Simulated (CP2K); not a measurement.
# BSiH5Se (SMILES B[SiH2][SeH]): PM6

Aim: the energy difference between two shapes of BSiH5Se at PM6, from 2 runs. 

Program for the calculation: CP2K 2026.2.

2 further runs of the same task are left out: 2 set aside as unsound or not needed.

## 1. The system as given

BSiH5Se: 8 atoms, total charge 0, spin state singlet. SMILES: `B[SiH2][SeH]`. Geometry: a GFN2-xTB relaxation, a rough one for these elements and not checked as a minimum. This is one conformer, not always the lowest.

Bond lengths: B1–Si2 1.930 Å, Si2–Se3 2.480 Å, B1–H4 1.175 Å, B1–H5 1.177 Å, Si2–H6 1.472 Å, Si2–H7 1.470 Å, Se3–H8 1.443 Å. Angles: B1–Si2–Se3 59.6°, B1–Si2–H6 128.2°, B1–Si2–H7 126.6°, Se3–Si2–H6 102.1°, Se3–Si2–H7 101.4°, Si2–B1–H4 120.7°, Si2–B1–H5 118.1°, Si2–Se3–H8 93.9°, H6–Si2–H7 103.5°, H4–B1–H5 118.7°.

## 2. Energy and forces at PM6

Contents of qs.inp:

```
&GLOBAL
  PROJECT_NAME qs
  RUN_TYPE ENERGY_FORCE
  PRINT_LEVEL MEDIUM
&END GLOBAL

&FORCE_EVAL
  METHOD Quickstep
  &DFT
    &QS
      METHOD PM6
      EPS_DEFAULT 1.0E-10
      &SE
        &COULOMB
          CUTOFF [angstrom] 50
          RC_RANGE [angstrom] 0
        &END COULOMB
        &EXCHANGE
          CUTOFF [angstrom] 50
          RC_RANGE [angstrom] 0
        &END EXCHANGE
      &END SE
    &END QS
    &POISSON
      PERIODIC NONE
      POISSON_SOLVER ANALYTIC
    &END POISSON
    &SCF
      SCF_GUESS ATOMIC
      EPS_SCF 1.0E-07
      MAX_SCF 30
      &OT
        MINIMIZER DIIS
        PRECONDITIONER FULL_ALL
      &END OT
      &OUTER_SCF
        EPS_SCF 1.0E-07
        MAX_SCF 10
      &END OUTER_SCF
    &END SCF
    &PRINT
      &MOMENTS
        PERIODIC F
        REFERENCE COM
        MAX_MOMENT 1
      &END MOMENTS
      &MO_CUBES
        NLUMO 3
        NHOMO -1
        WRITE_CUBE F
      &END MO_CUBES
      &HIRSHFELD OFF
      &END HIRSHFELD
    &END PRINT
  &END DFT
  &SUBSYS
    &CELL
      ABC 15.6 15.4 15.8
      PERIODIC NONE
    &END CELL
    &COORD
      UNIT bohr
      B     -1.6166796     0.1852121    -1.4163497
      Si     0.8325377     1.7757945     0.7694776
      Se     1.3327671    -2.7145727    -0.4765322
      H     -3.5409499    -0.5700926    -0.6049202
      H     -1.4410862     0.5257407    -3.6069014
      H      1.0107011     1.6356524     3.5415546
      H      3.2891628     2.8306397     0.0136438
      H      0.1335469    -3.6683741     1.7800086
    &END COORD
    &TOPOLOGY
      &CENTER_COORDINATES
      &END CENTER_COORDINATES
    &END TOPOLOGY
  &END SUBSYS
  &PRINT
    &FORCES ON
    &END FORCES
  &END PRINT
&END FORCE_EVAL
```

Started as:

```
$ OMP_NUM_THREADS=1 cp2k.psmp -i qs.inp > qs.out 2>&1
```

What it wrote:

```text
CP2K| version string:                                       CP2K version 2026.2
[...]
 GLOBAL| Method name                                                        CP2K
[...]
 GLOBAL| Run type                                                   ENERGY_FORCE
[...]
                             - Atoms:                                          8
[...]
                             - Spherical basis functions:                     22
[...]
 Number of electrons:                                                         18
[...]
     1 OT DIIS     0.15E+00    0.0     0.37716761        -9.5805375808 -9.58E+00
[...]
     7 OT DIIS     0.15E+00    0.0     0.00000010       -12.3675014260 -9.00E-12
  *** SCF run converged in     7 steps ***
  Core-core repulsion energy [eV]:                            623.67173719131563
  Core Hamiltonian energy [eV]:                              -471.37909668413090
  Two-electron integral energy [eV]:                         -977.65893831565756
  Electronic energy [eV]:                                    -960.20856584195963
  Total energy [eV]:                                         -336.53682865064405
  Atomic reference energy [eV]:                               337.71030393916783
  Heat of formation [kcal/mol]:                                27.06098516459093
[...]
 SE_DIPOLE| Moment [Debye]         -1.17405057      -0.26099634      -2.01010175
 SE_DIPOLE| Derivative [a.u.]       0.00000000       0.00000000       0.00000000
 *** WARNING in qs_scf_post_se.F:140 :: Printing of MO cube files not ***
 *** implemented for Semi-Empirical method.                           ***
 ENERGY| Total FORCE_EVAL ( QS ) energy [hartree]            -12.367501426046413
 FORCES| Atomic forces [hartree/bohr]
 FORCES|   Atom     x               y               z               |f|
 FORCES|      1  4.56845227E-02 -5.33153546E-02  1.54756907E-02   7.18964509E-02
 FORCES|      2  1.73147542E-02 -7.05066597E-03  9.85357816E-03   2.11330453E-02
 FORCES|      3 -4.07704335E-02  4.57142887E-02 -3.09323234E-02   6.86209376E-02
 FORCES|      4 -1.03859768E-02 -3.14818273E-04  2.71076483E-03   1.07385228E-02
 FORCES|      5 -8.84306261E-05  2.21066658E-03 -9.72747563E-03   9.97590341E-03
 FORCES|      6 -7.83239950E-03  4.84228357E-03  8.66361198E-03   1.26432735E-02
 FORCES|      7  3.08689823E-03  1.02247442E-02 -6.71417909E-03   1.26156465E-02
 FORCES|      8 -7.00893458E-03 -2.31114423E-03  1.06703325E-02   1.29739180E-02
 FORCES| Sum    -2.77555756E-16 -1.38777878E-17 -2.93168267E-16
 FORCES| Total atomic force                                       4.03952254E-16
[...]
```

Run time: 0.89 s. Hardware: 1 thread of Arm Neoverse N1, shared host; peak memory 0.14 GiB.

## 3. The distorted shape

Contents of calc.inp:

```
&GLOBAL
  PROJECT calc
  RUN_TYPE ENERGY_FORCE
  PRINT_LEVEL MEDIUM
&END GLOBAL

&FORCE_EVAL
  METHOD QS
  &DFT
    CHARGE 0
    MULTIPLICITY 1
    &QS
      METHOD PM6
      EPS_DEFAULT 1.0E-10
      &SE
        &COULOMB
          CUTOFF [angstrom] 50
          RC_RANGE [angstrom] 0
        &END COULOMB
        &EXCHANGE
          CUTOFF [angstrom] 50
          RC_RANGE [angstrom] 0
        &END EXCHANGE
      &END SE
    &END QS
    &POISSON
      PERIODIC NONE
      POISSON_SOLVER ANALYTIC
    &END POISSON
    &SCF
      SCF_GUESS ATOMIC
      EPS_SCF 1.0E-07
      MAX_SCF 30
      &OT ON
        MINIMIZER DIIS
        PRECONDITIONER FULL_ALL
      &END OT
      &OUTER_SCF
        EPS_SCF 1.0E-07
        MAX_SCF 10
      &END OUTER_SCF
    &END SCF
    &PRINT
      &MOMENTS
        PERIODIC F
        REFERENCE COM
        MAX_MOMENT 1
      &END MOMENTS
      &MO_CUBES
        NLUMO 3
        NHOMO -1
        WRITE_CUBE F
      &END MO_CUBES
      &HIRSHFELD OFF
      &END HIRSHFELD
    &END PRINT
  &END DFT
  &SUBSYS
    &CELL
      ABC [angstrom] 15.5 15.4 15.7
      PERIODIC NONE
    &END CELL
    &COORD
      UNIT bohr
      B     -1.7516608     0.2431756    -1.4861751
      Si     0.8038158     1.6723944     0.6288026
      Se     1.3609127    -2.7376443    -0.3721834
      H     -3.3573895    -0.5874214    -0.5192873
      H     -1.4906292     0.6840771    -3.5753089
      H      0.9209599     1.7038942     3.4589623
      H      3.2971998     2.7213530    -0.0731721
      H      0.1255780    -3.6179884     1.8383256
    &END COORD
    &TOPOLOGY
      &CENTER_COORDINATES
      &END CENTER_COORDINATES
    &END TOPOLOGY
  &END SUBSYS
  &PRINT
    &FORCES ON
    &END FORCES
  &END PRINT
&END FORCE_EVAL
```

Started as:

```
$ OMP_NUM_THREADS=1 cp2k.psmp calc.inp > calc.out
```

What it wrote:

```text
CP2K| version string:                                       CP2K version 2026.2
[...]
 GLOBAL| Method name                                                        CP2K
[...]
 GLOBAL| Run type                                                   ENERGY_FORCE
[...]
                             - Atoms:                                          8
[...]
                             - Spherical basis functions:                     22
[...]
 Number of electrons:                                                         18
[...]
     1 OT DIIS     0.15E+00    0.0     0.38035778        -9.5156821780 -9.52E+00
[...]
     7 OT DIIS     0.15E+00    0.0     0.00000008       -12.3420270862 -4.03E-12
  *** SCF run converged in     7 steps ***
  Core-core repulsion energy [eV]:                            627.75389876057943
  Core Hamiltonian energy [eV]:                              -472.23966991416449
  Two-electron integral energy [eV]:                         -982.71573091248536
  Electronic energy [eV]:                                    -963.59753537040717
  Total energy [eV]:                                         -335.84363660982774
  Atomic reference energy [eV]:                               337.71030393916783
  Heat of formation [kcal/mol]:                                43.04637464504662
[...]
 SE_DIPOLE| Moment [Debye]         -0.85918982      -0.12495290      -1.54748640
 SE_DIPOLE| Derivative [a.u.]       0.00000000       0.00000000       0.00000000
 *** WARNING in qs_scf_post_se.F:140 :: Printing of MO cube files not ***
 *** implemented for Semi-Empirical method.                           ***
 ENERGY| Total FORCE_EVAL ( QS ) energy [hartree]            -12.342027086171836
 FORCES| Atomic forces [hartree/bohr]
 FORCES|   Atom     x               y               z               |f|
 FORCES|      1  7.99119617E-02 -2.24068445E-02  8.58541590E-03   8.34367885E-02
 FORCES|      2  2.79853566E-02  1.81361365E-03  2.96953279E-02   4.08446065E-02
 FORCES|      3 -2.39747346E-02  3.34020037E-02 -4.43662379E-02   6.04883858E-02
 FORCES|      4 -6.24173999E-02 -2.45116098E-02  2.58442327E-02   7.18656747E-02
 FORCES|      5 -7.45181204E-04  1.29575572E-03 -3.35318158E-02   3.35651150E-02
 FORCES|      6 -8.40910709E-03  5.62710434E-03  5.53366766E-04   1.01332917E-02
 FORCES|      7  8.87328851E-04  9.99391388E-03 -7.72170111E-03   1.26605819E-02
 FORCES|      8 -1.32382244E-02 -5.21393704E-03  2.09414115E-02   2.53175520E-02
 FORCES| Sum     2.22044605E-16 -5.20417043E-17  1.87350135E-16
 FORCES| Total atomic force                                       2.95147791E-16
[...]
```

It took 0.87 s on 1 thread of Arm Neoverse N1, shared host; peak memory 0.14 GiB.

## 4. Summary of results

At PM6:

```
                                                  quantity          value
                                 first shape: total energy   -12.36750 Eh
                                first shape: dipole moment         2.34 D
    first shape: heat of formation at this unrelaxed shape  27.1 kcal/mol
                     first shape: largest force on an atom     3.697 eV/Å
                             distorted shape: total energy   -12.34203 Eh
                            distorted shape: dipole moment         1.77 D
distorted shape: heat of formation at this unrelaxed shape  43.0 kcal/mol
                 distorted shape: largest force on an atom     4.290 eV/Å
                    energy change with the atoms displaced       0.693 eV
```

With the atoms displaced the energy rises by 0.69 eV (16.0 kcal/mol). The first shape isn't relaxed at this level, so the change isn't measured from a minimum. The largest force (first shape) is 3.70 eV/Å: the shape isn't a stationary point for this species at this level.
